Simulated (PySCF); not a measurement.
# FeH₃O₃: ligand-field states

Aim: compute the ligand-field states of FeH₃O₃.

Computed with PySCF 2.14.0 and routines of our own; the level stands in each step. Atoms count from 0.

### Step 1. The system as given

7 atoms, charge 0, states of the metal's open shell are computed; geometry from: model geometry, bond lengths from ionic radii.

### Step 2. Ligand-field states: state-averaged CASSCF

Job settings and geometry (Å):

```
{"job": {"kind": "lf", "basis": {"metal": "x2c-TZVPall", "ligand": "x2c-SVPall"}, "nevpt": true}, "charge": 0, "metal": "Fe", "open_shell": "d5"}
Fe     0.000000     0.000000     0.000000
O      1.795000     0.000000     0.000000
H      2.335000     0.800000     0.000000
O     -0.897500     1.554516     0.000000
H     -1.860320     1.622169     0.000000
O     -0.897500    -1.554516     0.000000
H     -0.474680    -2.422169     0.000000
```

With the program's defaults for keys left out, this is: state-averaged CASSCF of the metal d shell, SC-NEVPT2 on the averaged canonical orbitals, state-interaction spin-orbit coupling.

Run with:

```
$ OMP_NUM_THREADS=1 python lf_run.py task.json out
```

This one command runs all jobs of the session in turn.

Log:

```text
basis functions 105, electrons 53, active (5e, 5o)
stage 1: DIIS on the effective Fock matrix, level shift 0.30
cycle   1  E = -1490.6411730249  dE = -1.491e+03  max|g| = 3.096e+00
cycle   2  E = -1494.9580379667  dE = -4.317e+00  max|g| = 1.835e+00
cycle   3  E = -1496.9803626240  dE = -2.022e+00  max|g| = 1.337e+00
cycle   4  E = -1497.3509496283  dE = -3.706e-01  max|g| = 3.056e-01
cycle   5  E = -1497.4634127350  dE = -1.125e-01  max|g| = 1.434e-01
cycle   6  E = -1497.4551827996  dE =  8.230e-03  max|g| = 1.402e-01
cycle   7  E = -1497.3805186149  dE =  7.466e-02  max|g| = 3.115e-01
cycle   8  E = -1496.3725185909  dE =  1.008e+00  max|g| = 1.116e+00
cycle   9  E = -1494.5930185723  dE =  1.780e+00  max|g| = 1.570e+00
cycle  10  E = -1492.8664987890  dE =  1.727e+00  max|g| = 2.071e+00
cycle  11  E = -1491.8176273229  dE =  1.049e+00  max|g| = 2.373e+00
cycle  12  E = -1491.2065563936  dE =  6.111e-01  max|g| = 2.528e+00
cycle  13  E = -1490.9044263139  dE =  3.021e-01  max|g| = 2.592e+00
cycle  14  E = -1490.7872692338  dE =  1.172e-01  max|g| = 2.625e+00
cycle  15  E = -1490.7950464514  dE = -7.777e-03  max|g| = 2.625e+00
stage 2: quasi-Newton rotations from the point of smallest gradient
cycle  18  E = -1497.4776019623  dE = -2.242e-02  max|g| = 4.608e-02
cycle  19  E = -1497.4824519305  dE = -4.850e-03  max|g| = 1.217e-02
cycle  20  E = -1497.4828648173  dE = -4.129e-04  max|g| = 2.432e-03
cycle  21  E = -1497.4828954597  dE = -3.064e-05  max|g| = 1.183e-03
cycle  22  E = -1497.4829006942  dE = -5.235e-06  max|g| = 3.676e-04
cycle  23  E = -1497.4829008547  dE = -1.605e-07  max|g| = 2.028e-04
cycle  24  E = -1497.4829008886  dE = -3.389e-08  max|g| = 2.229e-05
cycle  25  E = -1497.4829008902  dE = -1.608e-09  max|g| = 6.462e-06
converged average energy = -1497.4829008902

 mult deg   label        CASSCF/cm-1   NEVPT2/cm-1
   6   1   6A'                 0.0           0.0
   4   2   4E'             27248.1       20709.0
   4   1   4A''            27103.2       23003.6
   4   1   4A''            27826.4       23506.3
   4   2   4E''            28892.0       24368.8
   4   2   4E''            31817.3       26243.4
   4   2   4E'             31271.8       28291.5
   4   1   4A'             31340.7       28731.6
   4   2   4E'             36165.9       31184.4
   4   1   4A'             36524.6       31623.7
   4   1   4A'             38917.6       34095.3
   2   2   2E'             42601.8       36854.1
   2   1   2A'             41794.7       37106.5
   2   2   2E'             46593.2       37450.2
   2   2   2E''            42069.8       37557.1
   2   1   2A''            42273.4       38039.0
   2   1   2A''            42356.8       38395.1
   2   2   2E''            46536.2       38510.1
   2   1   2A'             47028.3       38572.4
   2   2   2E'             42425.1       38911.3
   2   1   2A''            46411.2       39032.1
   2   1   2A''            46595.3       39322.0
   2   1   2A'             48588.0       39414.5
   2   2   2E''            44467.8       39924.0
   4   2   4E''            43089.0       39960.3
   2   2   2E''            49312.2       40875.7
   2   1   2A'             45323.0       42064.3
   2   1   2A'             45331.7       42120.8
   2   1   2A''            50418.8       42284.0
   2   1   2A''            50258.7       42307.5
   2   2   2E'             48310.1       42566.0
   2   2   2E'             49273.8       42667.4
   2   1   2A'             51983.7       45000.1
   2   2   2E''            52137.5       45572.1
   4   1   4A'             53170.2       46248.9
   2   1   2A'             53560.2       47345.4
   2   2   2E'             54423.9       48319.5
   2   2   2E''            56058.3       50367.4
   4   1   4A''            56440.9       50859.3
   4   2   4E''            56668.5       50881.3
   4   1   4A''            56914.9       51089.6
   2   2   2E''            56550.0       51710.4
   2   2   2E'             59097.4       52381.3
   2   1   2A'             62011.2       52614.8
   2   2   2E'             63727.5       56071.4
   4   2   4E'             59994.8       57049.5
   2   2   2E'             62187.8       57079.8
   2   1   2A''            61628.7       57466.2
   2   1   2A''            62284.3       57576.7
   2   2   2E''            64502.1       58474.9
   2   1   2A'             66053.6       60287.3
   2   1   2A''            67301.4       61777.8
   2   1   2A''            66971.9       61805.7
   2   2   2E'             77164.4       66854.0
   2   2   2E''            78435.3       69653.8
   2   2   2E''            81444.1       69831.9
   2   1   2A'             81602.8       70291.7
   2   1   2A''            84481.1       74615.7
   2   1   2A''            85423.9       75000.3
   2   2   2E'             84428.3       75664.2

spin-orbit levels / cm-1
      0.00  x2  6A' 1.00
      1.12  x2  6A' 1.00
      1.67  x2  6A' 1.00
  20419.70  x2  4E' 0.99
  20593.59  x2  4E' 0.99
  20780.29  x2  4E' 0.99
  20977.57  x2  4E' 0.99
  22976.36  x2  4A'' 0.94 4A'' 0.05
  23009.81  x2  4A'' 0.98
  23511.93  x2  4A'' 0.99
  23536.84  x2  4A'' 0.94 4A'' 0.05
  23912.98  x2  4E'' 0.99
  24234.68  x2  4E'' 0.99
  24522.99  x2  4E'' 0.99
  24783.64  x2  4E'' 0.99
  26071.78  x2  4E'' 0.99
  26163.36  x2  4E'' 0.99
  26286.09  x2  4E'' 0.99
  26440.94  x2  4E'' 0.98
  28267.85  x2  4E' 1.00
  28295.07  x2  4E' 1.00
  28296.32  x2  4E' 1.00
  28306.06  x2  4E' 1.00
  28726.81  x2  4A' 1.00
  28727.95  x2  4A' 1.00
  31152.15  x2  4E' 0.99
  31184.57  x2  4E' 0.99
  31220.02  x2  4E' 0.99
  31254.72  x2  4E' 1.00
  31535.01  x2  4A' 0.96 4A' 0.03
```

Wall time 8.7 s (1 thread of Arm Neoverse V1, shared host); peak memory 0.28 GiB.

In short:

```tsv
quantity	value
spin-orbit constant ζ	412 cm⁻¹
```

Powder susceptibility:

```tsv
T (K)	χT (cm³ K/mol)	μ(eff)
2	4.321	5.88
5	4.375	5.92
10	4.382	5.92
20	4.384	5.92
30	4.385	5.92
50	4.385	5.92
75	4.385	5.92
100	4.385	5.92
150	4.385	5.92
200	4.385	5.92
250	4.385	5.92
300	4.385	5.92
```

### Step 3. Ligand-field states: state-averaged CASSCF (pyramidal angle at 95°)

Job settings and geometry (Å):

```
{"job": {"kind": "lf", "basis": {"metal": "x2c-TZVPall", "ligand": "x2c-SVPall"}, "nevpt": true, "reuse": true}, "charge": 0, "metal": "Fe", "open_shell": "d5"}
Fe     0.000000     0.000000     0.000000
O      1.788169     0.000000    -0.156445
H      2.326115     0.800000    -0.203509
O     -0.894085     1.548600    -0.156445
H     -1.855878     1.614474    -0.203509
O     -0.894085    -1.548600    -0.156445
H     -0.470237    -2.414474    -0.203509
```

Level: state-averaged CASSCF of the metal d shell, SC-NEVPT2 on the averaged canonical orbitals, state-interaction spin-orbit coupling.

Log:

```text
basis functions 105, electrons 53, active (5e, 5o)
start from the orbitals of the previous structure
stage 1: DIIS on the effective Fock matrix, level shift 0.30
cycle   1  E = -1496.9095559357  dE = -1.497e+03  max|g| = 8.589e-01
cycle   2  E = -1497.4074973165  dE = -4.979e-01  max|g| = 2.214e-01
cycle   3  E = -1497.4475130832  dE = -4.002e-02  max|g| = 1.096e-01
cycle   4  E = -1497.4467719908  dE =  7.411e-04  max|g| = 1.383e-01
cycle   5  E = -1497.4116968429  dE =  3.508e-02  max|g| = 1.862e-01
cycle   6  E = -1497.2494563101  dE =  1.622e-01  max|g| = 4.758e-01
cycle   7  E = -1496.8718356755  dE =  3.776e-01  max|g| = 7.782e-01
cycle   8  E = -1496.0393721606  dE =  8.325e-01  max|g| = 1.093e+00
cycle   9  E = -1495.0001626112  dE =  1.039e+00  max|g| = 1.403e+00
cycle  10  E = -1493.9141657996  dE =  1.086e+00  max|g| = 1.774e+00
cycle  11  E = -1493.2305074545  dE =  6.837e-01  max|g| = 1.887e+00
cycle  12  E = -1493.1760738417  dE =  5.443e-02  max|g| = 1.781e+00
cycle  13  E = -1493.3146120644  dE = -1.385e-01  max|g| = 1.798e+00
cycle  14  E = -1493.6020067788  dE = -2.874e-01  max|g| = 1.687e+00
cycle  15  E = -1493.6110388642  dE = -9.032e-03  max|g| = 1.727e+00
stage 2: quasi-Newton rotations from the point of smallest gradient
cycle  17  E = -1497.4759095737  dE = -2.840e-02  max|g| = 7.769e-02
cycle  18  E = -1497.4797429064  dE = -3.833e-03  max|g| = 3.800e-02
cycle  19  E = -1497.4812247226  dE = -1.482e-03  max|g| = 5.870e-03
cycle  20  E = -1497.4812533382  dE = -2.862e-05  max|g| = 1.070e-03
cycle  21  E = -1497.4812555718  dE = -2.234e-06  max|g| = 5.402e-04
cycle  22  E = -1497.4812558578  dE = -2.860e-07  max|g| = 1.499e-04
cycle  23  E = -1497.4812558963  dE = -3.851e-08  max|g| = 5.514e-05
cycle  24  E = -1497.4812559009  dE = -4.564e-09  max|g| = 2.335e-05
cycle  25  E = -1497.4812559013  dE = -3.404e-10  max|g| = 3.483e-06
converged average energy = -1497.4812559013

 mult deg   label        CASSCF/cm-1   NEVPT2/cm-1
   6   1   6A                  0.0           0.0
   4   2   4E              27069.3       20606.8
   4   1   4A              27176.6       23077.3
   4   1   4A              27650.5       23179.9
   4   2   4E              28937.0       24285.0
   4   2   4E              32116.8       26936.8
   4   2   4E              31158.4       27856.3
   4   1   4A              31347.6       28733.8
   4   2   4E              36199.6       31246.1
   4   1   4A              36802.4       32041.3
   4   1   4A              38798.3       33928.7
   2   2   2E              41394.3       35405.2
   2   1   2A              40884.4       35481.1
   2   1   2A              42133.0       37828.2
   2   2   2E              42761.9       38151.5
   2   2   2E              43827.7       38250.7
   2   2   2E              45922.9       38318.8
   2   2   2E              42293.4       38382.5
   2   1   2A              42792.9       38662.7
   2   1   2A              47074.9       39091.9
   2   1   2A              44289.0       39513.3
   2   1   2A              44341.6       39706.2
   2   2   2E              48045.5       39809.7
   2   1   2A              46506.7       39846.6
   4   2   4E              43059.1       39900.5
   2   1   2A              47654.6       41286.5
   2   2   2E              49009.4       42061.1
   2   2   2E              48314.3       42176.1
   2   1   2A              50537.9       42446.0
   2   1   2A              50244.9       42471.1
   2   2   2E              49917.8       42512.6
   2   1   2A              50083.7       42675.3
   2   1   2A              52136.5       44882.2
   2   2   2E              52051.6       45409.1
   4   1   4A              53134.6       46221.4
   2   1   2A              53607.1       47500.5
   2   2   2E              54420.1       48478.1
   2   2   2E              56135.9       50311.8
   4   2   4E              56542.9       50768.0
   4   1   4A              56386.5       50823.9
   4   1   4A              56709.2       50850.6
   2   2   2E              56747.9       51968.4
   2   2   2E              59038.6       52312.2
   2   1   2A              61904.2       52893.4
   2   2   2E              63550.6       55991.6
   4   2   4E              59861.6       56860.6
   2   1   2A              61582.4       56960.7
   2   2   2E              62220.9       57184.7
   2   1   2A              62303.5       57534.9
   2   2   2E              64436.0       58369.8
   2   1   2A              65977.8       60216.2
   2   1   2A              67069.5       61543.1
   2   1   2A              66860.4       61638.5
   2   2   2E              77144.0       66906.3
   2   2   2E              78328.5       69501.2
   2   2   2E              81499.2       69953.2
   2   1   2A              81629.2       70372.4
   2   1   2A              84367.2       74779.0
   2   1   2A              85254.4       75004.7
   2   2   2E              84263.5       75388.8

spin-orbit levels / cm-1
      0.00  x2  6A 1.00
      1.13  x2  6A 1.00
      1.70  x2  6A 1.00
  20373.92  x2  4E 0.99
  20514.33  x2  4E 0.99
  20659.50  x2  4E 0.99
  20801.54  x2  4E 0.99
  22994.91  x2  4A 0.68 4A 0.31
  23069.03  x2  4A 0.87 4A 0.12
  23195.61  x2  4A 0.87 4A 0.12
  23263.54  x2  4A 0.68 4A 0.31
  23921.06  x2  4E 0.99
  24178.58  x2  4E 0.99
  24416.87  x2  4E 0.99
  24637.70  x2  4E 0.99
  26766.07  x2  4E 0.99
  26862.22  x2  4E 0.99
  26981.72  x2  4E 0.99
  27123.46  x2  4E 0.99
  27829.30  x2  4E 1.00
  27852.88  x2  4E 1.00
  27866.86  x2  4E 1.00
  27870.67  x2  4E 1.00
  28729.74  x2  4A 1.00
  28731.23  x2  4A 1.00
  31219.97  x2  4E 0.99
  31250.29  x2  4E 0.99
  31282.90  x2  4E 0.99
  31313.62  x2  4E 1.00
  31934.36  x2  4A 0.94 4A 0.05
```

Run time: 5.4 s. Hardware: 1 thread of Arm Neoverse V1, shared host; peak memory 0.27 GiB.

Key values:

```tsv
quantity	value
spin-orbit constant ζ	412 cm⁻¹
```

Powder susceptibility:

```tsv
T (K)	χT (cm³ K/mol)	μ(eff)
2	4.319	5.88
20	4.384	5.92
100	4.385	5.92
300	4.385	5.92
```

### Step 4. Ligand-field states: state-averaged CASSCF (pyramidal angle at 100°)

Job settings and geometry (Å):

```
{"job": {"kind": "lf", "basis": {"metal": "x2c-TZVPall", "ligand": "x2c-SVPall"}, "nevpt": true, "reuse": true}, "charge": 0, "metal": "Fe", "open_shell": "d5"}
Fe     0.000000     0.000000     0.000000
O      1.767730     0.000000    -0.311698
H      2.299526     0.800000    -0.405468
O     -0.883865     1.530899    -0.311698
H     -1.842583     1.591448    -0.405468
O     -0.883865    -1.530899    -0.311698
H     -0.456943    -2.391448    -0.405468
```

With the program's defaults for keys left out, this is: state-averaged CASSCF of the metal d shell, SC-NEVPT2 on the averaged canonical orbitals, state-interaction spin-orbit coupling.

Log:

```text
basis functions 105, electrons 53, active (5e, 5o)
start from the orbitals of the previous structure
stage 1: DIIS on the effective Fock matrix, level shift 0.30
cycle   1  E = -1496.9080505363  dE = -1.497e+03  max|g| = 8.423e-01
cycle   2  E = -1497.4033257977  dE = -4.953e-01  max|g| = 2.147e-01
cycle   3  E = -1497.4445836242  dE = -4.126e-02  max|g| = 1.049e-01
cycle   4  E = -1497.4412401637  dE =  3.343e-03  max|g| = 1.368e-01
cycle   5  E = -1497.4134741272  dE =  2.777e-02  max|g| = 1.992e-01
cycle   6  E = -1497.2801478004  dE =  1.333e-01  max|g| = 4.472e-01
cycle   7  E = -1496.9422500574  dE =  3.379e-01  max|g| = 7.192e-01
cycle   8  E = -1496.3651083688  dE =  5.771e-01  max|g| = 9.722e-01
cycle   9  E = -1495.5299143580  dE =  8.352e-01  max|g| = 1.252e+00
cycle  10  E = -1494.5818991802  dE =  9.480e-01  max|g| = 1.477e+00
cycle  11  E = -1493.7768286266  dE =  8.051e-01  max|g| = 1.592e+00
cycle  12  E = -1493.1353405069  dE =  6.415e-01  max|g| = 1.839e+00
cycle  13  E = -1493.1090787417  dE =  2.626e-02  max|g| = 1.651e+00
cycle  14  E = -1492.5170764340  dE =  5.920e-01  max|g| = 1.820e+00
cycle  15  E = -1493.3505296476  dE = -8.335e-01  max|g| = 1.629e+00
stage 2: quasi-Newton rotations from the point of smallest gradient
cycle  17  E = -1497.4705313489  dE = -2.595e-02  max|g| = 8.479e-02
cycle  18  E = -1497.4748802404  dE = -4.349e-03  max|g| = 3.425e-02
cycle  19  E = -1497.4762434008  dE = -1.363e-03  max|g| = 5.218e-03
cycle  20  E = -1497.4762695421  dE = -2.614e-05  max|g| = 9.877e-04
cycle  21  E = -1497.4762716506  dE = -2.108e-06  max|g| = 5.125e-04
cycle  22  E = -1497.4762719685  dE = -3.179e-07  max|g| = 1.582e-04
cycle  23  E = -1497.4762720032  dE = -3.472e-08  max|g| = 3.533e-05
cycle  24  E = -1497.4762720074  dE = -4.191e-09  max|g| = 1.874e-05
cycle  25  E = -1497.4762720076  dE = -2.528e-10  max|g| = 3.433e-06
converged average energy = -1497.4762720076

 mult deg   label        CASSCF/cm-1   NEVPT2/cm-1
   6   1   6A                  0.0           0.0
   4   2   4E              26626.2       20244.8
   4   1   4A              27160.5       22426.3
   4   1   4A              27403.7       23208.6
   4   2   4E              29001.4       24125.7
   4   2   4E              31025.6       27699.9
   4   2   4E              32761.4       27760.7
   4   1   4A              31362.9       28734.4
   4   2   4E              36301.2       31431.3
   2   1   2A              39203.3       32353.5
   2   2   2E              40041.3       32518.4
   4   1   4A              37554.7       33145.2
   4   1   4A              38448.4       33433.7
   2   1   2A              41569.9       36584.3
   2   2   2E              42531.8       36776.5
   2   2   2E              41878.2       37368.4
   2   1   2A              43026.0       37892.0
   2   1   2A              43140.2       38103.3
   2   2   2E              43037.8       38636.0
   2   2   2E              45861.4       39033.6
   2   1   2A              47542.8       39421.4
   2   1   2A              43422.9       39442.2
   4   2   4E              42957.4       39715.7
   2   1   2A              46334.7       39949.9
   2   2   2E              47975.5       40724.5
   2   2   2E              49221.8       42588.7
   2   1   2A              50222.7       42680.2
   2   2   2E              49720.4       42762.0
   2   1   2A              49096.6       43020.1
   2   1   2A              50347.7       43427.9
   2   2   2E              50710.5       43638.3
   2   2   2E              51997.9       45255.7
   2   1   2A              53335.3       45618.9
   2   1   2A              52266.0       45960.4
   4   1   4A              53024.0       46133.1
   2   1   2A              53719.1       47892.4
   2   2   2E              54348.1       48658.8
   4   1   4A              56072.3       50172.5
   4   2   4E              56188.4       50442.0
   2   2   2E              56365.1       50521.8
   4   1   4A              56275.9       50702.8
   2   2   2E              58859.7       52106.5
   2   2   2E              57267.8       52453.9
   2   1   2A              61299.3       54017.2
   2   1   2A              61737.3       55131.1
   2   2   2E              63141.8       55943.2
   4   2   4E              59471.3       56261.2
   2   2   2E              62300.7       57395.5
   2   1   2A              62345.5       57434.6
   2   2   2E              64202.7       58071.0
   2   1   2A              65738.6       60005.0
   2   1   2A              66360.1       60763.8
   2   1   2A              66616.6       61334.5
   2   2   2E              77025.9       67038.6
   2   2   2E              78033.1       69001.6
   2   2   2E              81657.6       70326.7
   2   1   2A              81695.7       70604.7
   2   1   2A              84774.5       74314.5
   2   2   2E              83786.9       74570.3
   2   1   2A              83897.0       75334.2

spin-orbit levels / cm-1
      0.00  x2  6A 1.00
      1.18  x2  6A 1.00
      1.76  x2  6A 1.00
  20102.31  x2  4E 0.99
  20187.49  x2  4E 0.99
  20270.67  x2  4E 0.99
  20338.85  x2  4E 0.99
  22409.03  x2  4A 0.97
  22424.68  x2  4A 0.99
  23212.80  x2  4A 0.99
  23224.46  x2  4A 0.98
  23884.94  x2  4E 0.99
  24057.65  x2  4E 0.99
  24219.09  x2  4E 0.99
  24368.22  x2  4E 0.99
  27580.07  x2  4E 0.99
  27672.39  x2  4E 0.67 4E 0.32
  27681.63  x2  4E 0.97
  27703.29  x2  4E 0.97
  27703.81  x2  4E 0.76 4E 0.23
  27712.26  x2  4E 0.93 4E 0.07
  27807.12  x2  4E 0.96
  27945.78  x2  4E 0.99
  28731.13  x2  4A 1.00
  28733.14  x2  4A 1.00
  31417.43  x2  4E 0.99
  31440.61  x2  4E 0.99
  31458.41  x2  4E 0.97
  31476.30  x2  4E 0.98
  32155.47  x2  2A 0.56 2E 0.41
```

Wall time 5.3 s (1 thread of Arm Neoverse V1, shared host); peak memory 0.27 GiB.

In short:

```tsv
quantity	value
spin-orbit constant ζ	413 cm⁻¹
```

Powder susceptibility:

```tsv
T (K)	χT (cm³ K/mol)	μ(eff)
2	4.314	5.87
20	4.384	5.92
100	4.385	5.92
300	4.385	5.92
```

(Part 1 of 2 ends here.)
